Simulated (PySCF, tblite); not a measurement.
# C6H14AlNSi: geometry, infrared bands and NMR shifts

What infrared bands and NMR shifts should C6H14AlNSi (`C#[C][AlH][N]([SiH3])CC(C)C`) show?

Programs: tblite 0.8.0 and PySCF 2.14.0, with density-fitted response routines of our own. Each step states its level of theory. These are calculated values for one molecule in the gas phase, unless marked as measured. Atoms are numbered from 0 throughout.

## 1. The molecule as given

23 atoms, charge 0, multiplicity 1; geometry from: force field or distance geometry start.

Bonds of the start (Å): C0–C1 1.23, C1–Al2 1.93, Al2–N3 1.90, N3–Si4 1.81, N3–C5 1.45, C5–C6 1.51, C6–C7 1.52, C6–C8 1.51, C0–H9 1.05, Al2–H10 1.61, Si4–H11 1.48, Si4–H12 1.49, Si4–H13 1.46, C5–H14 1.10, C5–H15 1.12, C6–H16 1.11, C7–H17 1.12, C7–H18 1.11, C7–H19 1.11, C8–H20 1.12, C8–H21 1.13, C8–H22 1.10.

## 2. Relaxing the molecule with GFN2-xTB

What the job is given:

```
{"job": {"kind": "relax", "xc": "GFN2-xTB", "basis": "xTB"}, "charge": 0, "multiplicity": 1}
C      4.530700     0.992600    -1.229500
C      3.306200     0.946500    -1.198500
Al     1.380400     0.829500    -1.145300
N      0.615700    -0.649000    -0.221800
Si     1.948900    -1.468400     0.694000
C     -0.421100    -0.249800     0.708500
C     -1.567300     0.457500     0.026200
C     -2.541800     0.812200     1.142800
C     -2.309500    -0.438000    -0.942300
H      5.574600     1.035900    -1.275600
H      0.503100     1.445100    -2.344700
H      2.861900    -2.061000    -0.301500
H      2.719500    -0.426600     1.420900
H      1.462400    -2.469200     1.637600
H     -0.081000     0.380800     1.540100
H     -0.835100    -1.181300     1.165000
H     -1.207700     1.363000    -0.496200
H     -2.337800     0.170900     2.034300
H     -3.588500     0.576500     0.852200
H     -2.427800     1.858600     1.492300
H     -3.108600    -0.959100    -0.360000
H     -2.846300     0.188500    -1.718000
H     -1.635900    -1.128100    -1.470300
```

The run is started by

```
OMP_NUM_THREADS=1 python probes_run.py task.json out
```

One launch serves the whole session: the jobs run in the order shown.

Log:

```text
step      E/eV     max force
  0    -697.73666    2.232
  1    -697.91665    4.476
  2    -698.06041    1.791
  3    -698.17303    0.960
  4    -698.25557    0.730
  5    -698.31856    0.533
  6    -698.35296    0.408
  7    -698.37902    0.340
  8    -698.39726    0.354
  9    -698.41800    0.505
 10    -698.43913    0.507
 11    -698.46149    0.422
 12    -698.48501    0.502
 13    -698.50939    0.466
 14    -698.53309    0.500
 15    -698.55565    0.450
 16    -698.57377    0.337
 17    -698.58555    0.299
 18    -698.59504    0.286
 19    -698.60601    0.385
 20    -698.61896    0.367
 21    -698.63265    0.305
 22    -698.64595    0.322
 23    -698.65877    0.324
 24    -698.66958    0.235
 25    -698.67880    0.206
 26    -698.68853    0.250
 27    -698.69968    0.329
 28    -698.71159    0.345
 29    -698.72206    0.214
 30    -698.72894    0.180
 31    -698.73396    0.179
 32    -698.74028    0.274
 33    -698.74691    0.225
 34    -698.75427    0.218
 35    -698.76194    0.199
 36    -698.77063    0.266
 37    -698.77766    0.267
 38    -698.78669    0.202
 39    -698.79383    0.186
 40    -698.79992    0.193
 41    -698.80454    0.227
 42    -698.80947    0.188
 43    -698.81394    0.129
 44    -698.81771    0.123
 45    -698.81943    0.122
 46    -698.82285    0.141
 47    -698.82514    0.137
 48    -698.82719    0.092
 49    -698.82894    0.089
 50    -698.83108    0.103
 51    -698.83327    0.119
 52    -698.83520    0.099
 53    -698.83685    0.091
 54    -698.83841    0.077
 55    -698.84007    0.104
 56    -698.84194    0.101
 57    -698.84426    0.114
 58    -698.84641    0.114
 59    -698.84832    0.097
 60    -698.85057    0.095
 61    -698.85286    0.122
 62    -698.85522    0.122
 63    -698.85724    0.086
 64    -698.85864    0.088
 65    -698.85957    0.078
 66    -698.86040    0.079
 67    -698.86127    0.066
 68    -698.86207    0.067
 69    -698.86275    0.050
 70    -698.86338    0.051
 71    -698.86410    0.052
 72    -698.86479    0.054
 73    -698.86545    0.060
 74    -698.86607    0.062
 75    -698.86672    0.050
 76    -698.86737    0.042
 77    -698.86792    0.045
 78    -698.86839    0.046
 79    -698.86892    0.056
 80    -698.86968    0.057
 81    -698.87059    0.059
 82    -698.87148    0.061
 83    -698.87235    0.073
 84    -698.87343    0.082
 85    -698.87477    0.108
 86    -698.87650    0.118
 87    -698.87799    0.073
 88    -698.87916    0.097
 89    -698.87992    0.069
 90    -698.88158    0.075
 91    -698.88308    0.098
 92    -698.88450    0.086
 93    -698.88562    0.095
 94    -698.88677    0.078
 95    -698.88796    0.074
 96    -698.88907    0.101
 97    -698.89006    0.082
 98    -698.89116    0.083
 99    -698.89222    0.079
100    -698.89317    0.086
101    -698.89403    0.067
102    -698.89474    0.060
103    -698.89529    0.056
104    -698.89575    0.052
105    -698.89620    0.066
106    -698.89667    0.056
107    -698.89717    0.049
108    -698.89773    0.051
109    -698.89827    0.056
110    -698.89879    0.061
111    -698.89928    0.041
112    -698.89967    0.044
113    -698.90007    0.044
114    -698.90053    0.053
115    -698.90119    0.052
116    -698.90177    0.052
117    -698.90244    0.058
118    -698.90312    0.060
119    -698.90391    0.068
120    -698.90484    0.076
121    -698.90596    0.082
122    -698.90722    0.109
123    -698.90842    0.101
124    -698.90940    0.095
125    -698.91051    0.086
126    -698.91159    0.066
127    -698.91241    0.070
128    -698.91366    0.079
129    -698.91479    0.071
130    -698.91576    0.056
131    -698.91661    0.053
132    -698.91750    0.083
133    -698.91850    0.093
134    -698.91963    0.115
135    -698.92094    0.125
136    -698.92247    0.082
137    -698.92441    0.108
138    -698.92699    0.132
139    -698.92973    0.140
140    -698.93221    0.237
141    -698.93405    0.093
142    -698.93619    0.093
143    -698.93825    0.088
144    -698.93978    0.247
145    -698.94144    0.143
146    -698.94270    0.197
147    -698.94372    0.100
148    -698.94470    0.144
149    -698.94584    0.133
150    -698.94690    0.074
151    -698.94708    0.295
152    -698.94820    0.075
153    -698.94862    0.051
154    -698.94914    0.055
155    -698.94945    0.055
156    -698.95001    0.046
157    -698.95055    0.045
158    -698.95100    0.045
159    -698.95132    0.036
160    -698.95158    0.048
161    -698.95180    0.055
162    -698.95201    0.033
163    -698.95232    0.043
164    -698.95269    0.047
165    -698.95315    0.049
166    -698.95367    0.038
167    -698.95413    0.055
168    -698.95445    0.044
169    -698.95470    0.058
170    -698.95494    0.040
171    -698.95524    0.045
172    -698.95553    0.058
173    -698.95584    0.064
174    -698.95618    0.058
175    -698.95651    0.052
176    -698.95684    0.043
177    -698.95712    0.042
178    -698.95734    0.035
179    -698.95751    0.034
180    -698.95769    0.035
181    -698.95791    0.048
182    -698.95817    0.043
183    -698.95844    0.039
184    -698.95864    0.023
185    -698.95877    0.021
186    -698.95890    0.022
187    -698.95899    0.039
188    -698.95908    0.031
189    -698.95918    0.050
190    -698.95931    0.032
191    -698.95947    0.038
192    -698.95963    0.027
193    -698.95976    0.023
194    -698.95985    0.021
195    -698.95992    0.026
196    -698.95999    0.025
197    -698.96005    0.024
198    -698.96010    0.017
199    -698.96015    0.012
200    -698.96018    0.011
201    -698.96022    0.014
202    -698.96026    0.012
203    -698.96031    0.013
204    -698.96036    0.015
205    -698.96041    0.016
206    -698.96047    0.015
207    -698.96052    0.011
208    -698.96056    0.011
209    -698.96060    0.011
210    -698.96062    0.010
```

Step by step: (not every step is listed)

| step | energy from step 0 (eV) | largest force (eV/Å) |
| --- | --- | --- |
| 0 | 0.0000 | 2.2316 |
| 1 | -0.1800 | 4.4763 |
| 2 | -0.3238 | 1.7912 |
| 3 | -0.4364 | 0.9598 |
| 4 | -0.5189 | 0.7301 |
| 5 | -0.5819 | 0.5334 |
| 6 | -0.6163 | 0.4075 |
| 7 | -0.6424 | 0.3402 |
| 8 | -0.6606 | 0.3539 |
| 27 | -0.9630 | 0.3294 |
| 46 | -1.0862 | 0.1409 |
| 65 | -1.1229 | 0.0779 |
| 84 | -1.1368 | 0.0817 |
| 103 | -1.1586 | 0.0565 |
| 122 | -1.1706 | 0.1092 |
| 141 | -1.1974 | 0.0926 |
| 160 | -1.2149 | 0.0475 |
| 179 | -1.2208 | 0.0337 |
| 198 | -1.2234 | 0.0173 |
| 205 | -1.2237 | 0.0157 |
| 206 | -1.2238 | 0.0152 |
| 207 | -1.2239 | 0.0111 |
| 208 | -1.2239 | 0.0114 |
| 209 | -1.2239 | 0.0107 |
| 210 | -1.2240 | 0.0099 |

Close pairs (by a distance rule), those that changed most:

| bond | before (Å) | after (Å) | change (Å) |
| --- | --- | --- | --- |
| Al2–N3 | 1.904 | 1.820 | -0.084 |
| N3–Si4 | 1.813 | 1.734 | -0.080 |
| Al2–H10 | 1.608 | 1.538 | -0.071 |
| C8–H21 | 1.132 | 1.089 | -0.044 |
| C8–H20 | 1.118 | 1.088 | -0.029 |
| C7–H17 | 1.117 | 1.088 | -0.029 |
| C7–H18 | 1.112 | 1.088 | -0.024 |
| C1–Al2 | 1.930 | 1.952 | +0.022 |

The next job starts from the end point, and lists it.

## 3. Infrared spectrum with GFN2-xTB

What the job is given:

```
{"job": {"kind": "ir", "xc": "GFN2-xTB", "basis": "xTB"}, "charge": 0, "multiplicity": 1}
C      3.118511     2.497291    -1.288787
C      2.400207     1.522574    -1.341700
Al     1.257482    -0.059758    -1.359127
N      0.853424    -0.949579     0.176135
Si     1.697959    -2.276096     0.905881
C     -0.242808    -0.382600     0.957116
C     -1.127298     0.484533     0.064528
C     -1.999444     1.435090     0.873436
C     -1.959829    -0.381362    -0.868746
H      3.745364     3.346374    -1.257606
H      0.750234    -0.655051    -2.683153
H      2.718078    -2.647271    -0.079274
H      2.298439    -1.877635     2.187079
H      0.746343    -3.365718     1.168998
H      0.152804     0.226098     1.780220
H     -0.844864    -1.181797     1.406504
H     -0.427421     1.087345    -0.559306
H     -2.658123     0.866745     1.527263
H     -2.611912     2.047275     0.215199
H     -1.389044     2.093316     1.487222
H     -2.654891    -0.994287    -0.298212
H     -2.526621     0.233685    -1.565426
H     -1.301342    -1.042189    -1.438166
```

Log:

```text
mode    cm-1     km/mol
  1      33.1      0.17
  2      46.6      0.06
  3      59.3      0.18
  4      92.5      0.59
  5     122.0      0.87
  6     135.5      0.40
  7     137.8      1.87
  8     178.1      7.18
  9     200.7      4.01
 10     204.7      0.57
 11     243.9      7.17
 12     275.2      7.57
 13     279.4     16.17
 14     339.3      4.15
 15     413.3     22.32
 16     439.6      2.62
 17     464.4    158.71
 18     498.3     20.58
 19     571.7     84.79
 20     576.5     35.41
 21     610.3     15.98
 22     668.4    155.92
 23     685.2     35.54
 24     698.3    252.00
 25     743.0    216.95
 26     791.8    320.83
 27     823.2    332.96
 28     868.7      7.33
 29     916.2     40.30
 30     935.5      5.68
 31     963.8    280.44
 32     981.6     27.84
 33     994.8      3.59
 34    1107.3     98.62
 35    1140.6     34.85
 36    1152.3      3.81
 37    1182.8      2.43
 38    1223.6      8.08
 39    1279.6     13.98
 40    1320.0      6.73
 41    1343.8      1.60
 42    1394.6     12.22
 43    1413.1      4.12
 44    1473.2      3.40
 45    1482.0      2.04
 46    1496.3      2.55
 47    1499.5      2.11
 48    1501.8      3.16
 49    1806.4    290.92
 50    2124.6     41.64
 51    2174.4    433.38
 52    2197.5    178.75
 53    2215.5    369.26
 54    2692.9    277.57
 55    2871.0     62.73
 56    2906.5     68.90
 57    2964.4     33.62
 58    3020.8     21.95
 59    3025.3      1.81
 60    3028.8     52.33
 61    3033.4     54.28
 62    3039.2     23.76
 63    3311.0     10.56
```

Which atoms move in the most intense modes:

| cm⁻¹ | km/mol | atoms |
| --- | --- | --- |
| 698 | 252.0 | H9 44 %, H10 29 %, Al2 12 % |
| 792 | 320.8 | H12 34 %, H11 28 %, H13 27 % |
| 823 | 333.0 | H13 46 %, H12 43 % |
| 964 | 280.4 | N3 51 % |
| 1806 | 290.9 | H10 96 % |
| 2174 | 433.4 | H13 55 %, H12 40 % |
| 2216 | 369.3 | H11 95 % |
| 2693 | 277.6 | H16 94 % |

## 4. Shielding tensors: PBE0/pcSseg-1

Settings changed since step 3:

```diff
@@ -1,2 +1,2 @@
-{"job": {"kind": "ir", "xc": "GFN2-xTB", "basis": "xTB"}, "charge": 0, "multiplicity": 1}
+{"job": {"kind": "nmr", "xc": "PBE0", "basis": "pcSseg-1"}, "charge": 0, "multiplicity": 1}
 C      3.118511     2.497291    -1.288787
```

Level: GIAO PBE0/pcSseg-1 NMR shielding, non-relativistic, gas phase.

Log:

```text
coarse grid: 19512 points
cycle   1  E = -822.9068692804  dE =  7.007e-01  |g| = 6.356e-01  |ddm| = 4.306e+00
cycle   2  E = -822.8323575354  dE =  7.451e-02  |g| = 8.508e-01  |ddm| = 1.499e+00
cycle   3  E = -823.0007942782  dE = -1.684e-01  |g| = 1.629e-01  |ddm| = 9.412e-01
cycle   4  E = -823.0065614890  dE = -5.767e-03  |g| = 5.415e-02  |ddm| = 1.694e-01
cycle   5  E = -823.0070607924  dE = -4.993e-04  |g| = 3.327e-02  |ddm| = 5.763e-02
cycle   6  E = -823.0073322475  dE = -2.715e-04  |g| = 4.474e-03  |ddm| = 2.575e-02
cycle   7  E = -823.0073369358  dE = -4.688e-06  |g| = 9.741e-04  |ddm| = 4.924e-03
final grid: 177264 points
cycle   8  E = -823.0593346981  dE = -4.556e-05  |g| = 9.528e-03  |ddm| = 3.642e-02
cycle   9  E = -823.0593222730  dE =  1.243e-05  |g| = 1.187e-02  |ddm| = 1.995e-02
cycle  10  E = -823.0593580844  dE = -3.581e-05  |g| = 1.218e-03  |ddm| = 1.148e-02
cycle  11  E = -823.0593583926  dE = -3.081e-07  |g| = 3.535e-04  |ddm| = 1.342e-03
cycle  12  E = -823.0593584167  dE = -2.417e-08  |g| = 1.317e-04  |ddm| = 4.213e-04
cycle  13  E = -823.0593584203  dE = -3.546e-09  |g| = 5.844e-05  |ddm| = 1.320e-04
cycle  14  E = -823.0593584210  dE = -7.612e-10  |g| = 2.024e-05  |ddm| = 5.001e-05
converged SCF energy = -823.0593584210

GIAO shielding tensors (ppm)
atom      isotropic    diamagn.    paramagn.     s11        s22        s33       span
  0 C       82.400     261.145    -178.745     -6.607      0.880    252.928    259.535
  1 C       86.497     255.842    -169.344    -12.984    -12.170    284.645    297.628
  2 Al     388.320     798.175    -409.856    345.193    394.411    425.355     80.162
  3 N      234.613     329.832     -95.219    198.232    239.845    265.762     67.530
  4 Si     409.375     880.391    -471.015    347.198    400.373    480.554    133.356
  5 C      124.829     247.421    -122.592    105.419    115.609    153.459     48.041
  6 C      137.030     252.226    -115.196    110.658    147.471    152.960     42.303
  7 C      163.298     245.363     -82.065    145.924    156.029    187.941     42.017
  8 C      162.408     249.241     -86.833    146.639    156.770    183.815     37.175
  9 H       29.811      33.141      -3.330     24.582     24.727     40.125     15.544
 10 H       27.064      29.994      -2.931     23.323     25.655     32.212      8.889
 11 H       27.102      29.221      -2.119     23.427     25.519     32.360      8.933
 12 H       27.030      29.149      -2.119     23.163     25.078     32.848      9.685
 13 H       27.113      29.426      -2.313     23.058     25.641     32.641      9.583
 14 H       28.142      33.772      -5.630     23.334     28.809     32.283      8.949
 15 H       29.279      33.966      -4.688     25.404     29.652     32.779      7.375
 16 H       31.016      36.810      -5.794     26.617     30.731     35.702      9.085
 17 H       30.792      29.956       0.836     27.096     28.561     36.720      9.624
 18 H       30.474      29.392       1.082     26.130     27.989     37.303     11.172
 19 H       30.222      30.348      -0.126     25.612     28.442     36.613     11.001
 20 H       30.877      31.380      -0.503     27.674     28.262     36.695      9.021
 21 H       30.500      30.816      -0.316     26.690     27.779     37.032     10.342
 22 H       29.010      31.895      -2.885     24.185     29.367     33.479      9.294
```

Run time: 3 min. Hardware: 1 thread of AMD EPYC, shared host; peak memory 1.1 GiB.

The references, computed at this level on geometries of the same kind, shield at (ppm): 1H TMS 31.72, 13C TMS 186.9, 29Si TMS 349.2, 15N NH3 267.7, 27Al AlH4- 490.0. Their shielding less the atom's gives the shift. The references are single molecules in the gas phase, so shifts against H2O, NH3 or PH3 are not on the usual liquid scales. Shifts against hydride references such as AlH4− lie on their own scale. Atoms listed in one row are averaged.

| atoms | environment | σ (ppm) | δ (ppm) |
| --- | --- | --- | --- |
| C0 | terminal alkyne carbon | 82.4 | 104.5 |
| C1 | alkyne carbon | 86.5 | 100.4 |
| C5 | sp3 CH2 bonded to N | 124.8 | 62.1 |
| C6 | sp3 CH | 137.0 | 49.9 |
| C7, C8 | methyl carbon | 162.9 | 24.1 |
| H10 | hydrogen on an aluminium bonded to C, N | 27.06 | 4.65 |
| H11, H12, H13 | hydrogen on a silicon bonded to N | 27.08 | 4.64 |
| H14, H15 | hydrogen on an sp3 CH2 bonded to N | 28.71 | 3.01 |
| H9 | hydrogen on a terminal alkyne carbon | 29.81 | 1.91 |
| H17, H18, H19, H20, H21, H22 | hydrogen on a methyl carbon | 30.31 | 1.40 |
| H16 | hydrogen on an sp3 CH | 31.02 | 0.70 |
| Al2 | aluminium bonded to C, N, H | 388.3 | 101.6 |
| N3 | nitrogen bonded to C, Al, Si | 234.6 | 33.1 |
| Si4 | silicon bonded to N, 3 H | 409.4 | -60.2 |

The run also stored atomic charges by several schemes (e):

| atoms | Mulliken | IAO | Hirshfeld | ESP fit |
| --- | --- | --- | --- | --- |
| C0 | -0.15 | -0.19 | -0.10 | -0.22 |
| C1 | -0.23 | -0.38 | -0.23 | -0.48 |
| Al2 | 0.94 | 0.92 | 0.53 | 1.06 |
| N3 | -1.01 | -0.82 | -0.33 | -0.58 |
| Si4 | 0.64 | 0.74 | 0.33 | 0.41 |
| C5 | 0.13 | -0.14 | -0.03 | -0.30 |
| C6 | -0.53 | -0.06 | 0.00 | 0.44 |
| C7, C8 | -0.19 | -0.42 | -0.11 | -0.55 |

Mayer bond orders: C0–C1 2.47, C1–Al2 0.88, Al2–N3 0.80, N3–Si4 0.97, N3–C5 0.93, C5–C6 0.98, C6–C7 1.06, C6–C8 1.02.

The fields below are evaluated on a grid from the run's orbitals.

Frontier orbitals at PBE0/pcSseg-1, with the share of their density that lies nearest to each atom:

| orbital | energy (eV) | lies on |
| --- | --- | --- |
| HOMO | -6.56 | N3 63 %; H14 8 % |
| LUMO | -1.32 | Al2 32 %; C0, C1 about 12 % each; H10, H16 about 11 % each |

ELF in a plane through or near 7 of the atoms.

Ten even steps from '0' (0.00) to '9' (1.00):
```
0000000000000000000000000000
0000000000000000000000000000
0000000000155300000000000000
0000000002899981000000000000
0000001114999992000000000000
0000289971189810000000000000
0000599963713002620000000000
0000279861387327820000000000
0000000003743854300000000000
0000000015887558731000000000
0000000111242045955110000000
0000124677410599665452000000
0000356636840599515999600000
0001467777640011005999400000
0000463268630000000341000000
0000688765410000000000000000
0000487422100000000000000000
0000000000000000000000000000
0000000000000000000000000000
0000000000000000000000000000
```
The map spans 12.3 Å across and 12.6 Å up, centred on the molecule. Atoms in the plane (x, y in Å): C0 (-3.0, -2.9), C1 (-2.4, -2.0), N3 (-0.9, 0.9), Si4 (-1.8, 2.4), C6 (1.2, -0.4), H13 (-0.9, 3.5), H16 (0.4, -1.2).

log10 of the density (e/Å³) in the same plane.

Ten even steps from '0' (-4.0) to '9' (1.8):
```
0000000000000000000000000000
0000000001111110000000000000
0000000112233221000000000000
0000112233455432100000000000
0000223445566543210000000000
0001345566666543321100000000
0001345668965444432211000000
0001344556676655543332100000
0000223445698766654443210000
0000122345677666665443220000
0000223445555567976544321000
0001334555554567766654321000
0012445677654556555665421000
0023456777643333334554320000
0023567876543222223332210000
0013456655432100000110000000
0012445443321000000000000000
0000222222100000000000000000
0000001100000000000000000000
0000000000000000000000000000
```
The map spans 12.3 Å across and 12.6 Å up, centred on the molecule. Atoms in the plane (x, y in Å): C0 (-3.0, -2.9), C1 (-2.4, -2.0), N3 (-0.9, 0.9), Si4 (-1.8, 2.4), C6 (1.2, -0.4), H13 (-0.9, 3.5), H16 (0.4, -1.2).

On the surface of density 0.002 e/bohr³ the electrostatic potential runs from -0.93 V near C1 to 1.73 V near Al2.

## 5. Results

| quantity | value |
| --- | --- |
| strongest single infrared mode (GFN2-xTB) | 2174 cm⁻¹, 433 km/mol |
| zero-point energy (GFN2-xTB) | 109.2 kcal/mol |
| 13C shifts against TMS (PBE0/pcSseg-1) | 104.5, 100.4, 62.1, 49.9, 24.1 ppm |
| 1H shifts against TMS (PBE0/pcSseg-1) | 4.65, 4.64, 3.01, 1.91, 1.40, 0.70 ppm |
| 27Al shifts against AlH4- (PBE0/pcSseg-1) | 101.6 ppm |
| 15N shifts against NH3 (PBE0/pcSseg-1) | 33.1 ppm |
| 29Si shifts against TMS (PBE0/pcSseg-1) | -60.2 ppm |
| surface potential, least and greatest | -0.93 V and 1.73 V |

**Reading.** Relaxing lowered the energy by 1.224 eV in 210 steps; the bonded pair that moved most is Al2–N3, from 1.904 to 1.820 Å. All 63 modes are real, so the xTB geometry is a minimum. The strongest single mode, at 2174 cm⁻¹, moves mainly H13 and H12. GFN2-xTB is a fitted tight-binding method: band positions and strengths are rough. Its intensities can rank the bands wrongly. At PBE0/pcSseg-1: Shielding is most anisotropic at C1 (span 298 ppm, paramagnetic term -169 ppm). By nearest atom (PBE0/pcSseg-1), the HOMO sits on N3 63 %; H14 8 % and the LUMO on Al2 32 %; C0, C1 about 12 % each.
